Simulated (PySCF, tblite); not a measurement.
# C5H13BGeO2: geometry, infrared bands and NMR shifts

Wanted: the infrared bands and NMR shifts of C5H13BGeO2 (`OB(O)[C@H]1CC[CH2][GeH2][CH2]1`), by calculation.

Programs: tblite 0.8.0 and PySCF 2.14.0, with density-fitted response routines of our own. Each step states its level of theory. These are calculated values for one molecule in the gas phase, unless marked as measured. Atoms count from 0, in the outputs and in this text.

## (1) Starting geometry

22 atoms, charge 0, multiplicity 1; geometry from: force field or distance geometry start.

Bonds of the start (Å): O0–B1 1.48, B1–O2 1.46, B1–C3 1.58, C3–C4 1.52, C4–C5 1.51, C5–C6 1.50, C6–Ge7 1.94, Ge7–C8 1.94, C8–C3 1.50, O0–H9 1.00, O2–H10 0.99, C3–H11 1.10, C4–H12 1.10, C4–H13 1.12, C5–H14 1.10, C5–H15 1.10, C6–H16 1.11, C6–H17 1.10, Ge7–H18 1.55, Ge7–H19 1.54, C8–H20 1.12, C8–H21 1.12.

## (2) Relaxing the molecule with GFN2-xTB

Job settings and geometry (Å):

```
{"job": {"kind": "relax", "xc": "GFN2-xTB", "basis": "xTB"}, "charge": 0, "multiplicity": 1}
O      3.241900    -0.643900    -0.402400
B      2.258400     0.218000     0.286900
O      2.766100     1.457400     0.859600
C      0.743900     0.152500    -0.146400
C      0.159000    -1.191700     0.239300
C     -1.081300    -1.485800    -0.575400
C     -2.289100    -0.717200    -0.111600
Ge    -1.882100     1.135400     0.290700
C      0.039700     1.301800     0.513900
H      3.110600    -0.435500    -1.368400
H      3.525600     1.745700     0.298400
H      0.721900     0.274300    -1.238100
H     -0.042500    -1.279200     1.321600
H      0.927400    -1.967000    -0.015000
H     -0.878000    -1.195100    -1.616700
H     -1.261700    -2.573500    -0.546500
H     -2.725300    -1.213800     0.785100
H     -3.028700    -0.758600    -0.924100
H     -2.604400     1.554900     1.592300
H     -2.338200     2.013400    -0.893700
H      0.354500     2.270100     0.043900
H      0.271900     1.356900     1.605800
```

Command:

```sh
OMP_NUM_THREADS=1 python probes_run.py task.json out
```

This one command runs all jobs of the session in turn.

Output:

```text
step      E/eV     max force
  0    -779.45589    3.492
  1    -779.90015    1.880
  2    -780.06754    1.294
  3    -780.12844    0.914
  4    -780.29646    0.975
  5    -780.36875    1.117
  6    -780.53424    1.421
  7    -780.63653    0.928
  8    -780.70457    0.834
  9    -780.74143    0.604
 10    -780.76812    0.482
 11    -780.79866    0.505
 12    -780.82841    0.466
 13    -780.85731    0.498
 14    -780.88191    0.289
 15    -780.88808    0.731
 16    -780.89852    0.279
 17    -780.90398    0.244
 18    -780.91581    0.163
 19    -780.91893    0.150
 20    -780.92662    0.190
 21    -780.93112    0.199
 22    -780.93712    0.196
 23    -780.94266    0.190
 24    -780.94914    0.179
 25    -780.95540    0.189
 26    -780.96171    0.157
 27    -780.96759    0.172
 28    -780.97282    0.171
 29    -780.97696    0.162
 30    -780.98023    0.132
 31    -780.98282    0.140
 32    -780.98481    0.123
 33    -780.98634    0.073
 34    -780.98777    0.074
 35    -780.98953    0.100
 36    -780.99182    0.140
 37    -780.99443    0.121
 38    -780.99693    0.106
 39    -780.99915    0.089
 40    -781.00107    0.119
 41    -781.00277    0.113
 42    -781.00420    0.086
 43    -781.00537    0.073
 44    -781.00641    0.084
 45    -781.00755    0.083
 46    -781.00871    0.080
 47    -781.00979    0.083
 48    -781.01090    0.082
 49    -781.01223    0.097
 50    -781.01389    0.108
 51    -781.01585    0.100
 52    -781.01775    0.094
 53    -781.01922    0.080
 54    -781.02027    0.077
 55    -781.02116    0.074
 56    -781.02223    0.081
 57    -781.02354    0.090
 58    -781.02483    0.085
 59    -781.02590    0.091
 60    -781.02683    0.086
 61    -781.02781    0.098
 62    -781.02883    0.080
 63    -781.02964    0.067
 64    -781.03016    0.049
 65    -781.03052    0.052
 66    -781.03085    0.057
 67    -781.03118    0.033
 68    -781.03145    0.032
 69    -781.03165    0.043
 70    -781.03193    0.050
 71    -781.03218    0.045
 72    -781.03241    0.047
 73    -781.03265    0.044
 74    -781.03300    0.062
 75    -781.03353    0.081
 76    -781.03412    0.068
 77    -781.03451    0.043
 78    -781.03472    0.037
 79    -781.03489    0.031
 80    -781.03510    0.034
 81    -781.03530    0.028
 82    -781.03544    0.024
 83    -781.03552    0.017
 84    -781.03560    0.017
 85    -781.03567    0.016
 86    -781.03572    0.013
 87    -781.03575    0.012
 88    -781.03578    0.011
 89    -781.03581    0.013
 90    -781.03583    0.009
```

Hardware: 1 thread of Arm Neoverse V2, shared host.

Along the way: (not every step is listed)

| step | energy from step 0 (eV) | largest force (eV/Å) |
| --- | --- | --- |
| 0 | 0.0000 | 3.4921 |
| 1 | -0.4443 | 1.8799 |
| 2 | -0.6117 | 1.2941 |
| 3 | -0.6726 | 0.9144 |
| 4 | -0.8406 | 0.9753 |
| 5 | -0.9129 | 1.1171 |
| 6 | -1.0784 | 1.4205 |
| 7 | -1.1806 | 0.9284 |
| 8 | -1.2487 | 0.8344 |
| 15 | -1.4322 | 0.7313 |
| 22 | -1.4812 | 0.1958 |
| 29 | -1.5211 | 0.1620 |
| 36 | -1.5359 | 0.1395 |
| 43 | -1.5495 | 0.0734 |
| 50 | -1.5580 | 0.1077 |
| 57 | -1.5677 | 0.0902 |
| 64 | -1.5743 | 0.0495 |
| 71 | -1.5763 | 0.0451 |
| 78 | -1.5788 | 0.0371 |
| 85 | -1.5798 | 0.0163 |
| 86 | -1.5798 | 0.0133 |
| 87 | -1.5799 | 0.0121 |
| 88 | -1.5799 | 0.0111 |
| 89 | -1.5799 | 0.0127 |
| 90 | -1.5799 | 0.0090 |

Distances of close pairs at the start and the end, largest changes first:

| bond | before (Å) | after (Å) | change (Å) |
| --- | --- | --- | --- |
| O0–B1 | 1.478 | 1.363 | -0.115 |
| B1–O2 | 1.457 | 1.346 | -0.111 |
| O0–H9 | 0.997 | 0.956 | -0.041 |
| Ge7–H18 | 1.547 | 1.509 | -0.037 |
| C6–Ge7 | 1.939 | 1.975 | +0.036 |
| B1–C3 | 1.577 | 1.611 | +0.035 |
| Ge7–H19 | 1.543 | 1.509 | -0.034 |
| C3–C8 | 1.501 | 1.533 | +0.033 |

The next job starts from the end point, and lists it.

## (3) Infrared spectrum with GFN2-xTB

Job settings and geometry (Å):

```
{"job": {"kind": "ir", "xc": "GFN2-xTB", "basis": "xTB"}, "charge": 0, "multiplicity": 1}
O      3.260715    -0.334290    -0.593803
B      2.335642     0.449199     0.029385
O      2.786908     1.380303     0.890294
C      0.752285     0.311640    -0.236267
C      0.265087    -1.125212     0.023258
C     -1.092310    -1.450134    -0.602947
C     -2.256780    -0.775281     0.116102
Ge    -1.958761     1.177285     0.139966
C     -0.046668     1.331886     0.583688
H      2.926666    -0.986170    -1.207552
H      3.740949     1.399424     0.979754
H      0.576791     0.522422    -1.301511
H      0.214117    -1.291326     1.101993
H      0.999896    -1.831000    -0.377719
H     -1.083589    -1.139532    -1.652213
H     -1.237357    -2.535454    -0.586162
H     -2.308444    -1.142939     1.142808
H     -3.195667    -1.047284    -0.367576
H     -2.888025     1.881135     1.098415
H     -2.250814     1.759986    -1.221028
H      0.342566     2.331476     0.395304
H      0.106383     1.133249     1.644962
```

Output:

```text
mode    cm-1     km/mol
  1      18.3      0.80
  2      80.0      0.54
  3     112.0      0.21
  4     139.2      1.39
  5     206.4      2.56
  6     221.5      2.47
  7     280.3      4.63
  8     316.7      0.34
  9     386.7      0.46
 10     398.7     27.94
 11     427.5      6.30
 12     477.4     47.93
 13     542.9      7.37
 14     550.3     52.70
 15     560.4     31.43
 16     598.1     44.85
 17     615.9     68.49
 18     645.1    275.93
 19     665.1    102.84
 20     756.7    121.81
 21     771.6     87.55
 22     807.6     21.81
 23     841.3    210.28
 24     866.8      9.97
 25     924.1     15.66
 26     950.0    138.12
 27     961.6    100.73
 28     979.7     14.89
 29     989.6     32.52
 30    1057.3      2.11
 31    1095.2      6.08
 32    1119.9      1.90
 33    1141.7     28.59
 34    1180.9     38.14
 35    1202.2      5.68
 36    1218.3    284.87
 37    1245.8     87.52
 38    1262.5     61.58
 39    1285.5     15.22
 40    1301.2    280.56
 41    1320.5     27.54
 42    1351.4      3.80
 43    1355.9     11.79
 44    1461.1      2.95
 45    1462.6      1.43
 46    1489.9      1.24
 47    1498.2      0.76
 48    1911.5    355.32
 49    1980.0    565.42
 50    2870.7     52.72
 51    2926.3     45.69
 52    2934.1     80.59
 53    2948.3     33.21
 54    2954.4     67.70
 55    2965.3     13.54
 56    2972.0     42.73
 57    2972.2    119.17
 58    2988.7     32.75
 59    3605.7     12.83
 60    3646.8     13.77
```

Hardware: 1 thread of Arm Neoverse V2, shared host.

Which atoms move in the most intense modes:

| cm⁻¹ | km/mol | atoms |
| --- | --- | --- |
| 645 | 275.9 | H10 69 %, B1 14 %, O2 11 % |
| 757 | 121.8 | H19 16 %, C8 11 %, H17 10 % |
| 841 | 210.3 | H19 48 %, H18 44 % |
| 950 | 138.1 | H9 65 %, H10 13 % |
| 1218 | 284.9 | B1 38 %, O0 11 % |
| 1301 | 280.6 | B1 62 %, O2 17 % |
| 1912 | 355.3 | H18 56 %, H19 43 % |
| 1980 | 565.4 | H19 55 %, H18 43 % |

## (4) NMR shieldings: PBE0/pcSseg-1

Settings changed since step 3:

```diff
@@ -1,2 +1,2 @@
-{"job": {"kind": "ir", "xc": "GFN2-xTB", "basis": "xTB"}, "charge": 0, "multiplicity": 1}
+{"job": {"kind": "nmr", "xc": "PBE0", "basis": "pcSseg-1"}, "charge": 0, "multiplicity": 1}
 O      3.260715    -0.334290    -0.593803
```

Level: GIAO PBE0/pcSseg-1 NMR shielding, non-relativistic, gas phase.

Output:

```text
coarse grid: 80992 points
cycle   1  E = -2449.6200081633  dE =  4.365e-01  |g| = 1.237e+00  |ddm| = 4.190e+00
cycle   2  E = -2449.4736169327  dE =  1.464e-01  |g| = 1.497e+00  |ddm| = 1.673e+00
cycle   3  E = -2449.8190452740  dE = -3.454e-01  |g| = 1.313e-01  |ddm| = 1.058e+00
cycle   4  E = -2449.8218126258  dE = -2.767e-03  |g| = 5.293e-02  |ddm| = 9.972e-02
cycle   5  E = -2449.8221643776  dE = -3.518e-04  |g| = 9.206e-03  |ddm| = 3.650e-02
cycle   6  E = -2449.8221801880  dE = -1.581e-05  |g| = 2.983e-03  |ddm| = 9.812e-03
cycle   7  E = -2449.8221817937  dE = -1.606e-06  |g| = 8.267e-04  |ddm| = 2.509e-03
final grid: 172544 points
cycle   8  E = -2449.8222920631  dE = -2.812e-08  |g| = 1.220e-03  |ddm| = 3.150e-03
cycle   9  E = -2449.8222917340  dE =  3.290e-07  |g| = 1.864e-03  |ddm| = 1.905e-03
cycle  10  E = -2449.8222923130  dE = -5.790e-07  |g| = 1.121e-04  |ddm| = 1.112e-03
cycle  11  E = -2449.8222923152  dE = -2.212e-09  |g| = 1.313e-05  |ddm| = 9.562e-05
cycle  12  E = -2449.8222923152  dE = -2.228e-11  |g| = 4.038e-06  |ddm| = 1.573e-05
converged SCF energy = -2449.8222923152

GIAO shielding tensors (ppm)
atom      isotropic    diamagn.    paramagn.     s11        s22        s33       span
  0 O      217.052     387.207    -170.155    104.059    259.621    287.477    183.418
  1 B       70.824     194.834    -124.010     52.075     69.556     90.841     38.767
  2 O      216.772     384.914    -168.142    118.926    248.893    282.498    163.571
  3 C      157.304     254.728     -97.424    146.577    157.882    167.454     20.877
  4 C      150.041     249.578     -99.537    143.838    150.058    156.228     12.389
  5 C      153.223     247.139     -93.916    141.948    153.747    163.974     22.026
  6 C      172.832     249.227     -76.395    158.798    174.804    184.894     26.096
  7 Ge    1494.545    2754.035   -1259.490   1431.368   1486.340   1565.926    134.558
  8 C      171.576     248.497     -76.921    160.123    171.344    183.261     23.138
  9 H       27.751      33.879      -6.128     20.825     26.938     35.490     14.665
 10 H       27.615      28.249      -0.634     21.543     22.943     38.360     16.817
 11 H       30.974      34.823      -3.849     27.587     30.560     34.777      7.190
 12 H       30.751      33.320      -2.569     27.542     29.772     34.939      7.397
 13 H       30.189      34.388      -4.199     23.794     30.679     36.092     12.298
 14 H       30.290      31.922      -1.632     26.983     28.659     35.228      8.245
 15 H       29.392      30.091      -0.699     23.261     28.079     36.834     13.573
 16 H       30.794      30.479       0.315     26.683     28.360     37.339     10.656
 17 H       30.522      29.113       1.409     25.036     27.705     38.826     13.790
 18 H       27.796      28.690      -0.895     21.452     21.633     40.301     18.849
 19 H       27.945      29.431      -1.485     22.118     22.418     39.301     17.183
 20 H       30.247      31.008      -0.761     23.743     29.542     37.457     13.714
 21 H       30.657      31.731      -1.074     25.816     29.863     36.292     10.477
```

Wall time 72 s (1 thread of Arm Neoverse V2, shared host); peak memory 1.1 GiB.

The references, computed at this level on geometries of the same kind, shield at (ppm): ¹H TMS 31.72, ¹³C TMS 186.9, ¹⁷O H2O 336.1, ¹¹B BF3·OEt2 100.1, ⁷³Ge GeMe4 1331. Their shielding less the atom's gives the shift. The references are single molecules in the gas phase, so shifts against H2O, NH3, PH3, H3PO4 or CFCl3 are not on the usual liquid scales and can be off by tens of ppm. Atoms listed in one row are averaged.

| atoms | environment | σ (ppm) | δ (ppm) |
| --- | --- | --- | --- |
| C4 | sp3 CH2 in a ring | 150.0 | 36.9 |
| C5 | sp3 CH2 in a ring | 153.2 | 33.7 |
| C3 | sp3 CH bonded to B | 157.3 | 29.6 |
| C8 | sp3 CH2 bonded to Ge | 171.6 | 15.3 |
| C6 | sp3 CH2 bonded to Ge | 172.8 | 14.1 |
| H9, H10 | hydrogen on an oxygen bonded to B | 27.68 | 4.03 |
| H18 | hydrogen on a germanium bonded to 2 C, in a 6-membered ring | 27.80 | 3.92 |
| H19 | hydrogen on a germanium bonded to 2 C, in a 6-membered ring | 27.95 | 3.77 |
| H15 | hydrogen on an sp3 CH2 in a ring | 29.39 | 2.33 |
| H13 | hydrogen on an sp3 CH2 in a ring | 30.19 | 1.53 |
| H20 | hydrogen on an sp3 CH2 bonded to Ge | 30.25 | 1.47 |
| H14 | hydrogen on an sp3 CH2 in a ring | 30.29 | 1.43 |
| H17 | hydrogen on an sp3 CH2 bonded to Ge | 30.52 | 1.19 |
| H21 | hydrogen on an sp3 CH2 bonded to Ge | 30.66 | 1.06 |
| H12 | hydrogen on an sp3 CH2 in a ring | 30.75 | 0.97 |
| H16 | hydrogen on an sp3 CH2 bonded to Ge | 30.79 | 0.92 |
| H11 | hydrogen on an sp3 CH bonded to B | 30.97 | 0.74 |
| O0, O2 | oxygen bonded to B, H | 216.9 | 119.2 |
| B1 | boron bonded to C, 2 O | 70.8 | 29.2 |
| Ge7 | germanium bonded to 2 C, 2 H, in a 6-membered ring | 1495 | -164 |

Charges from the same density, by scheme (e):

| atoms | Mulliken | IAO | Hirshfeld | ESP fit |
| --- | --- | --- | --- | --- |
| O0, O2 | -0.41 | -0.55 | -0.25 | -0.72 |
| B1 | 0.62 | 0.51 | 0.25 | 0.58 |
| C3 | -0.51 | -0.27 | -0.10 | 0.11 |
| C4 | -0.21 | -0.24 | -0.07 | -0.25 |
| C5 | -0.20 | -0.24 | -0.07 | 0.06 |
| C6 | -0.46 | -0.50 | -0.15 | -0.26 |
| Ge7 | 0.42 | 0.61 | 0.33 | 0.33 |
| C8 | -0.40 | -0.49 | -0.15 | -0.34 |

Mayer bond orders: O0–B1 1.21, B1–O2 1.26, B1–C3 0.89, C3–C4 1.01, C4–C5 1.04, C5–C6 1.02, C6–Ge7 0.94, Ge7–C8 0.95, C8–C3 1.00.

Ring of atoms C3, C4, C5, C6, Ge7, C8: NICS(0) -1.6, NICS(1) -1.7, NICS(1)zz 5.7 ppm (means of both faces).

Orbitals, density, ELF and potential are computed afterwards from the orbital file.

Frontier orbitals at PBE0/pcSseg-1, with the share of their density that lies nearest to each atom:

| orbital | energy (eV) | lies on |
| --- | --- | --- |
| HOMO | -7.27 | C8 18 %; Ge7 14 %; C3, C6 about 10 % each |
| LUMO | 0.88 | H9 30 %; H13 15 %; O0 9 % |

ELF in a plane through or near 9 of the atoms.

Values, 10 rows by 14 columns:
```
0.00 0.00 0.00 0.00 0.00 0.00 0.00 0.00 0.00 0.00 0.00 0.00 0.00 0.00
0.00 0.00 0.00 0.00 0.00 0.00 0.00 0.00 0.01 0.23 0.10 0.00 0.00 0.00
0.00 0.00 0.00 0.02 0.04 0.05 0.87 0.11 0.15 0.99 1.00 0.33 0.00 0.00
0.00 0.00 0.15 0.47 0.84 0.03 0.86 0.66 0.24 0.22 0.82 0.11 0.00 0.00
0.00 0.00 0.78 0.76 0.83 0.24 0.85 0.65 0.25 0.18 0.22 0.02 0.00 0.00
0.00 0.00 0.05 0.31 0.21 0.81 0.72 0.45 0.26 0.29 0.97 0.95 0.00 0.00
0.00 0.00 0.35 0.88 0.67 0.03 0.78 0.70 0.37 0.65 0.86 0.87 0.00 0.00
0.00 0.00 0.00 0.05 0.11 0.12 0.99 0.07 0.97 0.98 0.01 0.00 0.00 0.00
0.00 0.00 0.00 0.00 0.00 0.00 0.05 0.00 0.49 0.50 0.00 0.00 0.00 0.00
0.00 0.00 0.00 0.00 0.00 0.00 0.00 0.00 0.00 0.00 0.00 0.00 0.00 0.00
```
The map spans 13.1 Å across and 10.3 Å up, centred on the molecule. Atoms in the plane (x, y in Å): B1 (-2.4, 0.1), C4 (-0.1, -1.1), C5 (1.3, -1.4), C6 (2.3, -0.4), C8 (-0.2, 1.4), H13 (-0.7, -2.0), H15 (1.6, -2.4), H17 (3.3, -0.6), H18 (2.6, 2.5).

On the surface of density 0.002 e/bohr³ the electrostatic potential runs from -1.25 V near O2 to 2.29 V near H9.

## (5) Summary of results

| quantity | value |
| --- | --- |
| strongest single infrared mode (GFN2-xTB) | 1980 cm⁻¹, 565 km/mol |
| zero-point energy (GFN2-xTB) | 109.8 kcal/mol |
| ¹³C shifts against TMS (PBE0/pcSseg-1) | 36.9, 33.7, 29.6, 15.3, 14.1 ppm |
| ¹H shifts against TMS (PBE0/pcSseg-1, means over atoms taken as alike) | 4.03, 3.92, 3.77, 2.33, 1.53, 1.47, 1.43, 1.19, 1.06, 0.97, 0.92, 0.74 ppm |
| ¹⁷O shifts against H2O (PBE0/pcSseg-1, means over atoms taken as alike) | 119.2 ppm |
| ¹¹B shifts against BF3·OEt2 (PBE0/pcSseg-1) | 29.2 ppm |
| ⁷³Ge shifts against GeMe4 (PBE0/pcSseg-1) | -164 ppm |
| surface potential, least and greatest | -1.25 V and 2.29 V |

Over 90 steps the energy fell by 1.580 eV; of the close pairs, O0–B1 changed most, 1.478 to 1.363 Å. No mode is imaginary among the 60: a minimum at this level. The strongest single mode, at 1980 cm⁻¹, moves mainly H19 and H18. GFN2-xTB is a fitted tight-binding method: band positions and strengths are rough. Its intensities can rank the bands wrongly. At PBE0/pcSseg-1: The widest tensor belongs to O0, O2: span 173 ppm, with a paramagnetic part of -169 ppm. Spin-orbit coupling is left out, which matters for shieldings and couplings at and beside the heavy atoms.
